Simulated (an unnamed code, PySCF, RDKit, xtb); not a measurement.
# Isomers of WNH3O3, a sample narrowed down

A sample of isomers of WNH3O3 is drawn. Aim: find which of them has the lowest free energy at 298.15 K, then its properties. The sample is small against all isomers, and the most stable one of this formula need not be in it. One structure proposed beforehand is put among the starts (marked given), to see whether the search confirms or beats it.

Plan: many cheap relaxations first (GFN2-xTB), then density-functional screening, relaxation at PBE0-D4/def2-SVP, vibrations and a final energy. The numbers are computed, not measured.

1 further run of the same task is left out (set aside as unsound or not needed).

## Step 1: Candidates

Isomers were drawn by moving bonds and hydrogen atoms under normal valences; this is a sample, not all of them. O–O, O–halogen and N–halogen bonds and N–N–N chains are not drawn. That gives 1 candidate.

```
label                    SMILES     spin
 c832  [NH2][W](=[O])(=[O])[OH]  singlet
```

Candidates are built by distance geometry, with a force field where one applies, in up to four conformers (letters a to d). 6 more come from a given structure, shaken or with two atoms exchanged.

## Step 2: Search with GFN2-xTB

All 10 starts are relaxed the same way. One of them, c932 (given structure shaken), in full:

start.xyz reads:

```xyz
8
c932
N      0.137741     1.919180    -0.370527
O      1.499666    -0.876744     0.241762
O     -0.098817    -1.344469    -1.772455
O     -1.286448    -1.495361     0.235729
W      0.830333    -0.757504    -0.063530
H      0.389516     2.546033     0.476362
H     -0.068954     1.930266    -0.669842
H     -1.763440    -1.727891     1.466082
```

The run is started by

```sh
$ xtb start.xyz --gfn 2 --opt
```

The program printed, cut to the lines that bear on the results:

```text
* xtb version 6.7.1
[...]
          :  # basis functions                  29          :
[...]
          :  # electrons                        32          :
[...]
          :  Hamiltonian                  GFN2-xTB          :
[...]
          :  net charge                          0          :
          :  unpaired electrons                  0          :
[...]
   *** convergence criteria satisfied after 38 iterations ***
[...]
   *** GEOMETRY OPTIMIZATION CONVERGED AFTER 40 ITERATIONS ***
[...]
   *** convergence criteria satisfied after 4 iterations ***
[...]
         ::                     SUMMARY                     ::
         :::::::::::::::::::::::::::::::::::::::::::::::::::::
         :: total energy             -19.141452301229 Eh    ::
         :: gradient norm              0.000912576462 Eh/a0 ::
         :: HOMO-LUMO gap              4.490862915314 eV    ::
         ::.................................................::
         :: SCC energy               -19.241412733343 Eh    ::
         :: -> isotropic ES            0.007717261428 Eh    ::
         :: -> anisotropic ES          0.007882980959 Eh    ::
         :: -> anisotropic XC          0.001176828866 Eh    ::
         :: -> dispersion             -0.004723929053 Eh    ::
         :: repulsion energy           0.099960432114 Eh    ::
         :: add. restraining           0.000000000000 Eh    ::
         :: total charge              -0.000000000000 e     ::
         :::::::::::::::::::::::::::::::::::::::::::::::::::::
[...]
        16        2.0000           -0.3969466             -10.8015 (HOMO)
        17                         -0.2319104              -6.3106 (LUMO)
[...]
     #   Z          covCN         q      C6AA      α(0)
     1   7          2.595    -0.411    30.682     8.226
     2   8          0.830    -0.530    24.485     6.634
     3   8          0.830    -0.530    24.482     6.633
     4   8          1.632    -0.471    22.281     6.371
     5  74          3.364     1.178   379.180    42.948
     6   1          0.860     0.211     1.053     1.607
     7   1          0.860     0.211     1.052     1.607
     8   1          0.805     0.342     0.607     1.224
[...]
     #   Z sym  total        # sym  WBO       # sym  WBO       # sym  WBO
 ---------------------------------------------------------------------------
     1   7      3.183 --     5      1.219     7      0.878     6      0.878
     2   8      2.341 --     5      2.073     3      0.114
     3   8      2.341 --     5      2.074     2      0.114
     4   8      2.255 --     5      1.209     8      0.827
     5  74      6.755 --     3      2.074     2      2.073     1      1.219
                             4      1.209
     6   1      0.956 --     1      0.878
     7   1      0.956 --     1      0.878
     8   1      0.883 --     4      0.827
 ---------------------------------------------------------------------------
[...]
molecular dipole:
                 x           y           z       tot (Debye)
 q only:       -1.425       1.111       0.854
   full:       -1.973       1.065       1.209       6.474
molecular quadrupole (traceless):
[...]
          | TOTAL ENERGY              -19.141452301229 Eh   |
          | GRADIENT NORM               0.000912576462 Eh/α |
          | HOMO-LUMO GAP               4.490862915314 eV   |
           -------------------------------------------------
[...]
```

## Step 3: What the search left

9 of the 10 relaxations converged; 5 ended on a minimum already found. 4 distinct structures remain:

```
label    start              SMILES after     spin  energy (kcal/mol)
 c932  altered  [NH2][W](=[O])(=[O])[OH]  singlet                0.0
 c864  altered  [NH][W]([O])([OH])[OH] ‡  singlet               13.4
 c320  altered  [NH][WH]([O])([O])[OH] ‡  triplet               57.2
 c891  altered  [NH2][W]1([OH])[O][O]1 ‡  triplet               90.5
```

‡ marks the bonded skeleton alone, with all bonds drawn single: no Lewis structure was assigned that passes a check against the bond lengths.

GFN2-xTB has no spin polarisation, so it can't rank spin states and is rough for open shells.

## Step 4: Single points on the low minima

A choice of the minima (the low ones first, few conformers of a pattern, up to a cap) and the lowest that fell apart get a single point at r2SCAN-D4/def2-SVP on the tight-binding geometry. The lowest singlets are also tried as triplets at the same geometry (label ending in t). The first, c932:

input.yaml reads:

```yaml
basis:
  gaussian:
    orbitals: def2-SVP
crystal:
  periodic: [false, false, false]
  atoms:
    - {symbol: N, position_ang: [0.079882, 1.479240, -0.219146]}
    - {symbol: O, position_ang: [1.729684, -0.844072, 0.536657]}
    - {symbol: O, position_ang: [0.200930, -0.977293, -1.844741]}
    - {symbol: O, position_ang: [-1.170727, -1.260093, 0.736928]}
    - {symbol: W, position_ang: [0.249644, -0.516829, -0.216638]}
    - {symbol: H, position_ang: [0.616858, 2.117025, 0.380169]}
    - {symbol: H, position_ang: [-0.265997, 2.041434, -1.005004]}
    - {symbol: H, position_ang: [-1.800677, -1.845903, 1.175355]}
hamiltonian:
  xc: {name: r2SCAN}
  dispersion: d4
scf:
  lower_state_search: "off"
output: {orbitals: {seedname: orbitals}}
```

The run is started by

```sh
$ dft run input.yaml --threads 2 --pin off --max-ram 5220MiB --events-out events.jsonl --progress --plain --runs-dir runs
```

The program printed, cut to the lines that bear on the results:

```text
Warning: RAYON_NUM_THREADS=2 ignored (pool sized by the plan → 2); use --threads N
Functional definition: r2SCAN
  name "r2SCAN"
[...]
1082 factors; their error is unknown
[...]
mean field -9501.77401658 eV, -349.1837545755 hartree, gradient 5.5e-6 eV, S^2 0.000000; 0 other end points of the search recorded, 0 dependent functions left out
reference -9501.77404002 eV, -349.1837554372 hartree; 24, 24 occupied and 79, 79 virtual orbitals, 1082 factors
Total energy: -9501.81542340 eV, -349.1852762481 hartree
Checks for a lower state left out: stability, starts, cluster_reference, orbital_swaps, neighbouring_geometries, increment
```

It took 2 s on 2 threads of Arm Neoverse V2, shared host.

Relative energies in kcal/mol, each column from its lowest structure that stays in one piece:

```
label                    SMILES     spin  GFN2-xTB  r2SCAN-D4/def2-SVP
 c932  [NH2][W](=[O])(=[O])[OH]  singlet       0.0                 0.0
 c864  [NH][W]([O])([OH])[OH] ‡  singlet      13.4                16.8
c864t  [NH][W]([O])([OH])[OH] ‡  triplet         –               112.6
c932t  [NH2][W](=[O])(=[O])[OH]  triplet         –               114.1
 c320  [NH][WH]([O])([O])[OH] ‡  triplet      57.2               123.4
 c891  [NH2][W]1([OH])[O][O]1 ‡  triplet      90.5               137.0
```

‡ marks the bonded skeleton alone, with all bonds drawn single: no Lewis structure was assigned that passes a check against the bond lengths.

## Step 5: Relaxing the best candidates

3 candidates are relaxed at PBE0-D4/def2-SVP (chosen among the lowest in one piece, with other spins of them). The first, c932:

Edit input.yaml of step 4 so:

```diff
@@ -15,3 +15,3 @@
 hamiltonian:
-  xc: {name: r2SCAN}
+  xc: pbe0
   dispersion: d4
@@ -19,2 +19,3 @@
   lower_state_search: "off"
-output: {orbitals: {seedname: orbitals}}
+relax:
+  f_tol: 0.003
```

The run is started by

```sh
$ dft run input.yaml --threads 2 --pin off --max-ram 5220MiB --events-out events.jsonl --progress --plain --runs-dir runs
```

The program printed, cut to the lines that bear on the results:

```text
Warning: RAYON_NUM_THREADS=2 ignored (pool sized by the plan → 2); use --threads N
[...]
Functional definition: PBE0
  name "PBE0"
[...]
1091 factors; integrals over basis functions are off by at most 2.7e-4 eV
[...]
mean field -9495.60931361 eV, -348.9572059201 hartree, gradient 6.6e-6 eV, S^2 0.000000; 0 other end points of the search recorded, 0 dependent functions left out
[...]
reference -9495.60936338 eV, -348.9572077490 hartree; 24, 24 occupied and 79, 79 virtual orbitals, 1091 factors
relax step   1: F+E_penalty+E_count = -9495.75884835 eV  Δ(F+E_penalty+E_count) = +0.000e0 eV  max|allowed force component| = 2.670e0 eV/Å  Δτ_max = 0.0000 Å  (17 SCF iters, accepted)
[...]
relax step   4: F+E_penalty+E_count = -9495.89810077 eV  Δ(F+E_penalty+E_count) = -8.598e-3 eV  max|allowed force component| = 3.656e-1 eV/Å  Δτ_max = 0.0360 Å  (23 SCF iters, accepted)
[...]
Total energy: -9495.94634971 eV, -348.9695917684 hartree
Atom 0 at     0.119421     1.504904    -0.245144 Å, force    -0.000346     0.000144     0.000108 eV/Å
Atom 1 at     1.646451    -0.899099     0.564616 Å, force    -0.000248     0.000147     0.000000 eV/Å
Atom 2 at     0.144865    -1.028999    -1.776403 Å, force    -0.000088     0.000259     0.000328 eV/Å
Atom 3 at    -1.289637    -1.097807     0.803252 Å, force    -0.000032     0.000195    -0.000080 eV/Å
Atom 4 at     0.180655    -0.431648    -0.176813 Å, force     0.000286    -0.000729    -0.000266 eV/Å
Atom 5 at     0.647563     2.109770     0.378229 Å, force     0.000335     0.000183     0.000096 eV/Å
Atom 6 at    -0.254991     2.031548    -1.029908 Å, force     0.000057     0.000086    -0.000258 eV/Å
Atom 7 at    -1.554731    -1.995161     1.025752 Å, force     0.000036    -0.000285     0.000072 eV/Å
Dipole moment:    -0.440441     0.458351     0.258117 e Å
Checks for a lower state left out: stability, starts, cluster_reference, orbital_swaps, neighbouring_geometries, increment
```

Run time: 23 s. Hardware: 2 threads of Arm Neoverse V2, shared host.

Energy change by step (eV): 0.0000, -0.1118, -0.1307, -0.1393, -0.1573, -0.1009, -0.1834, -0.1867, -0.1873, -0.1874, -0.1874, -0.1875.

After the run. Bond lengths: N1–W5 1.939 Å, O2–W5 1.708 Å, O3–W5 1.708 Å, O4–W5 1.888 Å, N1–H6 1.017 Å, N1–H7 1.017 Å, O4–H8 0.962 Å. Angles: N1–W5–O2 108.4°, N1–W5–O3 108.4°, N1–W5–O4 110.2°, O2–W5–O3 109.2°, O2–W5–O4 110.3°, O3–W5–O4 110.3°, W5–N1–H6 123.8°, W5–N1–H7 123.8°, W5–O4–H8 131.6°, H6–N1–H7 110.9°.

## Step 6: After refinement

```
label     spin  r2SCAN-D4/def2-SVP (kcal/mol)  PBE0-D4/def2-SVP, relaxed (kcal/mol)   time
 c932  singlet                            0.0                                   0.0   23 s
 c864  singlet                           16.8                                  12.9   33 s
c864t  triplet                          112.6                                  79.9  2 min
```

c932: Bond lengths: N1–W5 1.939 Å, O2–W5 1.708 Å, O3–W5 1.708 Å, O4–W5 1.888 Å, N1–H6 1.017 Å, N1–H7 1.017 Å, O4–H8 0.962 Å. Angles: N1–W5–O2 108.4°, N1–W5–O3 108.4°, N1–W5–O4 110.2°, O2–W5–O3 109.2°, O2–W5–O4 110.3°, O3–W5–O4 110.3°, W5–N1–H6 123.8°, W5–N1–H7 123.8°, W5–O4–H8 131.6°, H6–N1–H7 110.9°.

c864: Bond lengths: N1–W5 1.751 Å, O2–W5 1.892 Å, O3–W5 1.707 Å, O4–W5 1.892 Å, O2–H6 0.962 Å, O4–H7 0.962 Å, N1–H8 1.016 Å. Angles: N1–W5–O2 108.6°, N1–W5–O3 109.4°, N1–W5–O4 108.6°, O2–W5–O3 109.1°, O2–W5–O4 112.0°, O3–W5–O4 109.1°, W5–N1–H8 148.0°, W5–O2–H6 127.0°, W5–O4–H7 127.0°.

c864t: Bond lengths: N1–W5 1.938 Å, O2–W5 1.892 Å, O3–W5 1.715 Å, O4–W5 1.905 Å, O2–H6 0.962 Å, O4–H7 0.962 Å, N1–H8 1.024 Å. Angles: N1–W5–O2 135.5°, N1–W5–O3 93.8°, N1–W5–O4 96.5°, O2–W5–O3 103.8°, O2–W5–O4 98.3°, O3–W5–O4 135.9°, W5–N1–H8 133.8°, W5–O2–H6 128.8°, W5–O4–H7 130.8°.

## Step 7: Harmonic analysis of the finalists

The lowest few in one piece go on as finalists. Harmonic vibrations at PBE0-D4/def2-SVP test each finalist and give the zero-point energy and the thermal terms. The first, c932:

input.yaml reads:

```yaml
crystal:
  periodic: [false, false, false]
  atoms:
    - symbol: N
      position_ang: [0.119421, 1.504904, -0.245144]
    - symbol: O
      position_ang: [1.646451, -0.899099, 0.564616]
    - symbol: O
      position_ang: [0.144865, -1.028999, -1.776403]
    - symbol: O
      position_ang: [-1.289637, -1.097807, 0.803252]
    - symbol: W
      position_ang: [0.180655, -0.431648, -0.176813]
    - symbol: H
      position_ang: [0.647563, 2.109770, 0.378229]
    - symbol: H
      position_ang: [-0.254991, 2.031548, -1.029908]
    - symbol: H
      position_ang: [-1.554731, -1.995161, 1.025752]
basis:
  gaussian: {orbitals: def2-SVP}
hamiltonian: {xc: pbe0, dispersion: d4}
scf: {lower_state_search: off}
phonons: {}
```

The run is started by

```sh
$ dft run input.yaml --threads 2 --pin off --max-ram 5220MiB --events-out events.jsonl --progress --plain --runs-dir runs
```

The program printed, cut to the lines that bear on the results:

```text
Warning: RAYON_NUM_THREADS=2 ignored (pool sized by the plan → 2); use --threads N
Functional definition: PBE0
  name "PBE0"
[...]
1092 factors; integrals over basis functions are off by at most 2.5e-4 eV
[...]
mean field -9495.79592663 eV, -348.9640638222 hartree, gradient 2.8e-6 eV, S^2 0.000000; 0 other end points of the search recorded, 0 dependent functions left out
[...]
reference -9495.79597715 eV, -348.9640656786 hartree; 24, 24 occupied and 79, 79 virtual orbitals, 1092 factors
[...]
1092 factors; integrals over basis functions are off by at most 2.5e-4 eV
mean field -9495.79585392 eV, -348.9640611499 hartree, gradient 1.4e-6 eV, S^2 0.000000; 0 other end points of the search recorded, 0 dependent functions left out
[...]
reference -9495.79590443 eV, -348.9640630063 hartree; 24, 24 occupied and 79, 79 virtual orbitals, 1092 factors
[...]
1092 factors; integrals over basis functions are off by at most 2.5e-4 eV
[...]
WARN: phonons: modes at or below zero, which the zero-point energy, F, S and C_V leave out: 1, the lowest at -89.48 cm⁻¹. A minimum has none, and a first-order saddle one
[...]
Total energy: -9495.94634697 eV, -348.9695916676 hartree
Atom 0 at     0.119421     1.504904    -0.245144 Å, force    -0.000378     0.000401     0.000130 eV/Å
Atom 1 at     1.646451    -0.899099     0.564616 Å, force     0.000053    -0.000024     0.000070 eV/Å
Atom 2 at     0.144865    -1.028999    -1.776403 Å, force    -0.000028     0.000065     0.000018 eV/Å
Atom 3 at    -1.289637    -1.097807     0.803252 Å, force     0.000104     0.000202    -0.000178 eV/Å
Atom 4 at     0.180655    -0.431648    -0.176813 Å, force    -0.000200    -0.000576     0.000088 eV/Å
Atom 5 at     0.647563     2.109770     0.378229 Å, force     0.000355     0.000152     0.000094 eV/Å
Atom 6 at    -0.254991     2.031548    -1.029908 Å, force     0.000060     0.000070    -0.000294 eV/Å
Atom 7 at    -1.554731    -1.995161     1.025752 Å, force     0.000035    -0.000290     0.000073 eV/Å
Dipole moment:    -0.440441     0.458350     0.258115 e Å
Vibrations: -89.48 203.90 214.23 223.03 238.82 334.69 335.31 472.87 509.11 666.82 725.28 742.85 1008.56 1046.25 1514.27 3585.13 3687.70 3940.72 cm⁻¹, zero-point energy 1.205718 eV
Checks for a lower state left out: stability, starts, cluster_reference, orbital_swaps, neighbouring_geometries, increment
```

Run time: 85 s. Hardware: 2 threads of Arm Neoverse V2, shared host.

## Step 8: c932 is a saddle point: moving off it

The lowest mode of c932 is imaginary, 89i cm⁻¹. The structure is pushed 0.25 Å along it and relaxed again.

input.yaml reads:

```yaml
crystal:
  periodic: [false, false, false]
  atoms:
    - {symbol: N, position_ang: [0.112133, 1.509666, -0.252573]}
    - {symbol: O, position_ang: [1.632835, -0.907240, 0.565139]}
    - {symbol: O, position_ang: [0.140735, -1.021345, -1.775715]}
    - {symbol: O, position_ang: [-1.296284, -1.099813, 0.801248]}
    - {symbol: W, position_ang: [0.181295, -0.440666, -0.171945]}
    - {symbol: H, position_ang: [0.630482, 2.107877, 0.388076]}
    - {symbol: H, position_ang: [-0.235097, 2.027634, -1.052190]}
    - {symbol: H, position_ang: [-1.420681, -1.989039, 1.237573]}
basis:
  gaussian:
    orbitals: def2-SVP
magnetization:
  spin_polarized: false
hamiltonian:
  xc: pbe0
  dispersion: d4
scf:
  lower_state_search: off
relax:
  f_tol: 0.003
```

The run is started by

```sh
$ dft run input.yaml --threads 2 --pin off --max-ram 5220MiB --events-out events.jsonl --progress --plain --runs-dir runs
```

The program printed, cut to the lines that bear on the results:

```text
Warning: RAYON_NUM_THREADS=2 ignored (pool sized by the plan → 2); use --threads N
[...]
Functional definition: PBE0
  name "PBE0"
[...]
1092 factors; integrals over basis functions are off by at most 2.5e-4 eV
[...]
mean field -9495.75397768 eV, -348.9625222264 hartree, gradient 4.8e-6 eV, S^2 0.000000; 0 other end points of the search recorded, 0 dependent functions left out
[...]
reference -9495.75402805 eV, -348.9625240775 hartree; 24, 24 occupied and 79, 79 virtual orbitals, 1092 factors
relax step   1: F+E_penalty+E_count = -9495.90419408 eV  Δ(F+E_penalty+E_count) = +0.000e0 eV  max|allowed force component| = 1.603e0 eV/Å  Δτ_max = 0.0000 Å  (17 SCF iters, accepted)
[...]
relax step   5: F+E_penalty+E_count = -9495.94746421 eV  Δ(F+E_penalty+E_count) = -2.875e-4 eV  max|allowed force component| = 4.409e-2 eV/Å  Δτ_max = 0.0126 Å  (25 SCF iters, accepted)
[...]
Total energy: -9495.95437256 eV, -348.9698866025 hartree
Atom 0 at     0.103576     1.459550    -0.233157 Å, force    -0.000543     0.000400    -0.000182 eV/Å
Atom 1 at     1.615677    -0.942712     0.558831 Å, force     0.000691    -0.000246     0.000255 eV/Å
Atom 2 at     0.205076    -0.978981    -1.874458 Å, force     0.000136    -0.000321     0.000411 eV/Å
Atom 3 at    -1.324179    -1.234374     0.619071 Å, force     0.002665     0.000476    -0.000289 eV/Å
Atom 4 at     0.180376    -0.477224    -0.241959 Å, force    -0.002039     0.000309    -0.000785 eV/Å
Atom 5 at     0.562897     2.044776     0.459211 Å, force     0.000261    -0.000293     0.000139 eV/Å
Atom 6 at    -0.244768     2.017171    -1.008202 Å, force     0.000091    -0.000280     0.000359 eV/Å
Atom 7 at    -1.353237    -1.701132     1.460276 Å, force    -0.001261    -0.000045     0.000091 eV/Å
Dipole moment:    -0.371846     0.584284     0.512223 e Å
Checks for a lower state left out: stability, starts, cluster_reference, orbital_swaps, neighbouring_geometries, increment
```

It took 37 s on 2 threads of Arm Neoverse V2, shared host.

The energy changes by -0.19 kcal/mol.

## Step 9: Zero-point energy and free-energy terms

At 298.15 K and 1 atm, ideal gas, rigid rotor and harmonic oscillator:

```
label                    SMILES     spin  point group  lowest mode (cm⁻¹)  zero-point (kcal/mol)  G − E (kcal/mol)
 c932  [NH2][W](=[O])(=[O])[OH]  singlet           C1                 156                   28.1               7.7
 c864  [NH][W]([O])([OH])[OH] ‡  singlet           Cs                 196                   27.5               7.7
c864t  [NH][W]([O])([OH])[OH] ‡  triplet           C1                 143                   26.2               4.8
```

Chiral structures get −RT ln 2 for their mirror image.

‡ marks the bonded skeleton alone, with all bonds drawn single: no Lewis structure was assigned that passes a check against the bond lengths.

## Step 10: The final energy

Single points at CCSD(T)/def2-SVP + MP2/def2-TZVPP - MP2/def2-SVP on the refined geometries decide the order.

c932, CCSD(T)/def2-SVP:

input.yaml reads:

```yaml
crystal:
  periodic: [false, false, false]
  atoms:
    - {symbol: N, position_ang: [0.103576, 1.459550, -0.233157]}
    - {symbol: O, position_ang: [1.615677, -0.942712, 0.558831]}
    - {symbol: O, position_ang: [0.205076, -0.978981, -1.874458]}
    - {symbol: O, position_ang: [-1.324179, -1.234374, 0.619071]}
    - {symbol: W, position_ang: [0.180376, -0.477224, -0.241959]}
    - {symbol: H, position_ang: [0.562897, 2.044776, 0.459211]}
    - {symbol: H, position_ang: [-0.244768, 2.017171, -1.008202]}
    - {symbol: H, position_ang: [-1.353237, -1.701132, 1.460276]}
basis:
  gaussian: {orbitals: def2-SVP}
correlation: {method: ccsd_t, frozen_orbitals: {O: 1, H: 0, W: 0, "N": 1}}
```

The run is started by

```sh
$ dft run input.yaml --threads 2 --pin off --max-ram 5220MiB --events-out events.jsonl --progress --plain --runs-dir runs
```

The program printed, cut to the lines that bear on the results:

```text
Warning: RAYON_NUM_THREADS=2 ignored (pool sized by the plan → 2); use --threads N
Functional definition: HF
  name "HF"
[...]
998 factors; integrals over basis functions are off by at most 9.4e-4 eV
[...]
mean field -9443.86671399 eV, -347.0557004563 hartree, gradient 2.1e-6 eV, S^2 0.000000; 0 other end points of the search recorded, 0 dependent functions left out
4 core orbitals not correlated: weight in the atoms' cores, before any rotation towards them, 1.000 or more for the frozen orbitals, at most 0.000 for the correlated occupied ones
reference -9443.86671399 eV, -347.0557004563 hartree; 20, 20 occupied and 79, 79 virtual orbitals, 998 factors
second order -30.86334352 eV of doubles, -0.00000000 eV of singles
cycle   1  -27.49545384 eV  change     3.4e0 eV  update   2.9e-1
[...]
cycle  12  -29.44882004 eV  change    4.0e-5 eV  update   1.1e-5
perturbative correction -1.38098515 eV, -0.0507502683 hartree
Total energy: -9474.69651918 eV, -348.1886748998 hartree
```

Wall time 16 s (2 threads of Arm Neoverse V2, shared host); peak memory 0.56 GiB.

[end of part 1 of 2]
